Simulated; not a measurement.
**GeH5Si: rigid scan of one bond length**

How does the energy of GeH5Si change as one bond is stretched? Wanted for GeH5Si: a rigid scan of one bond length. SMILES: [SiH3][GeH2].

Computed with an electronic-structure code through its Python package. Level of theory: PBE/def2-SVP.

## (1) The system

Bond lengths: Si1–Ge2 2.293 Å, Si1–H3 1.486 Å, Si1–H4 1.451 Å, Si1–H5 1.536 Å, Ge2–H6 1.562 Å, Ge2–H7 1.566 Å. Angles: Si1–Ge2–H6 111.1°, Si1–Ge2–H7 108.8°, H6–Ge2–H7 109.7°, Ge2–Si1–H3 111.1°, Ge2–Si1–H4 109.4°, Ge2–Si1–H5 108.3°, H3–Si1–H4 113.8°, H3–Si1–H5 105.2°, H4–Si1–H5 108.9°.

The script holds or builds the structure itself.

## (2) The script

Contents of scan_geh5si.py:

```python
"""Potential curve of GeH5Si along one bond."""

import logging
import sys

import dft as az
from ase import Atoms
import matplotlib.pyplot as plt
import numpy as np

logging.basicConfig(stream=sys.stdout, format="[%(levelname)s] %(message)s")
logger = logging.getLogger("dft_job")
logger.setLevel(logging.INFO)


def main() -> None:
    atoms = Atoms(["Si", "Ge", "H", "H", "H", "H", "H"], positions=[
        (-0.5457, -0.4715, -0.6126),
        (1.0653, 0.7564, 0.461),
        (-1.5154, -1.0439, 0.3567),
        (0.0895, -1.4635, -1.4606),
        (-1.3691, 0.48, -1.4928),
        (0.4243, 1.8775, 1.3391),
        (1.9123, -0.203, 1.3634),
    ])
    molecule = az.Crystal.molecule_from_ase(atoms)

    symbols = [site.symbol for site in molecule.cartesian_sites]
    start = np.array([site.position_ang for site in molecule.cartesian_sites])
    axis = (start[4] - start[0]) / np.linalg.norm(start[4] - start[0])
    moving = [4]
    lengths, energies = [1.351, 1.413, 1.474, 1.536, 1.597, 1.658, 1.72, 1.812], []
    for length in lengths:
        xyz = start.copy()
        xyz[moving] += (length - np.linalg.norm(start[4] - start[0])) * axis
        point = az.Crystal.molecule()
        for symbol, place in zip(symbols, xyz):
            point = point.atom(symbol, place.tolist())
        job = (
            point.calculation()
            .basis(gaussian="def2-SVP")
            .functional("PBE")
            .spin("collinear", total=1)
        )
        rep = job.run().report
        energies.append(rep["free_energy_ev"])
        logger.info(f"r = {length:6.3f} A  E = {energies[-1]:.5f} eV  <S^2> = {abs(rep['mean_field']['state']['spin_squared']):.3f}")

    # quartic fit about the minimum
    fit = np.polynomial.Polynomial.fit(lengths, np.array(energies) - min(energies), 4).convert()
    roots = [r.real for r in fit.deriv().roots() if abs(r.imag) < 1e-9 and fit.deriv(2)(r.real) > 0]
    r_e = min(roots, key=lambda r: abs(r - lengths[int(np.argmin(energies))]))
    logger.info(f"minimum of the fit at {r_e:.4f} A, force constant {fit.deriv(2)(r_e):.2f} eV/A^2")
    plt.figure(figsize=(4.5, 3))
    plt.plot(lengths, np.array(energies) - min(energies), "o-")
    plt.xlabel("bond length (A)")
    plt.ylabel("E - E(min) (eV)")
    plt.tight_layout()
    plt.savefig("scan.png", dpi=100)


if __name__ == "__main__":
    main()
```

## (3) The run

On the command line:

```console
python scan_geh5si.py
```

Log:

```text
[INFO] r =  1.351 A  E = -64452.93979 eV  <S^2> = 0.752
[INFO] r =  1.413 A  E = -64453.11349 eV  <S^2> = 0.752
[INFO] r =  1.474 A  E = -64453.18998 eV  <S^2> = 0.752
[INFO] r =  1.536 A  E = -64453.19386 eV  <S^2> = 0.752
[INFO] r =  1.597 A  E = -64453.14223 eV  <S^2> = 0.752
[INFO] r =  1.658 A  E = -64453.04911 eV  <S^2> = 0.752
[INFO] r =  1.720 A  E = -64452.92278 eV  <S^2> = 0.752
[INFO] r =  1.812 A  E = -64452.69447 eV  <S^2> = 0.752
[INFO] minimum of the fit at 1.5080 A, force constant 16.77 eV/A^2
```

It took 20 s on 1 thread of Arm Neoverse V1, shared host; peak memory 0.23 GiB.

## (4) The engine's runs

One row for each of the 8 runs:

```tsv
run	distance (Å)	energy from run 4 (eV)	<S²>	SCF cycles	CPU time (s)
1	1.35	0.2541	0.75	18	2.4
2	1.41	0.0804	0.75	16	2.4
3	1.47	0.0039	0.75	16	2.3
4	1.54	0.0000	0.75	16	2.3
5	1.60	0.0516	0.75	17	2.4
6	1.66	0.1448	0.75	17	2.4
7	1.72	0.2711	0.75	17	2.4
8	1.81	0.4994	0.75	18	2.4
```

## (5) Results

| quantity | value |
| --- | --- |
| bond length at the fit's minimum | 1.5080 Å |
| runs compared | 8 |
| range of energy | 0.499 eV |
| lowest point, distance (Å) | 1.54 |

**Reading.** The lowest point, at 1.54, lies inside the range. The ends stand 0.254 and 0.499 eV above it. The distance scanned is the script's pair 0, 4. Caveats:
- The rest of the molecule is held rigid at a force-field or estimated start geometry, and the basis set is modest; single-reference methods fail as a bond breaks.
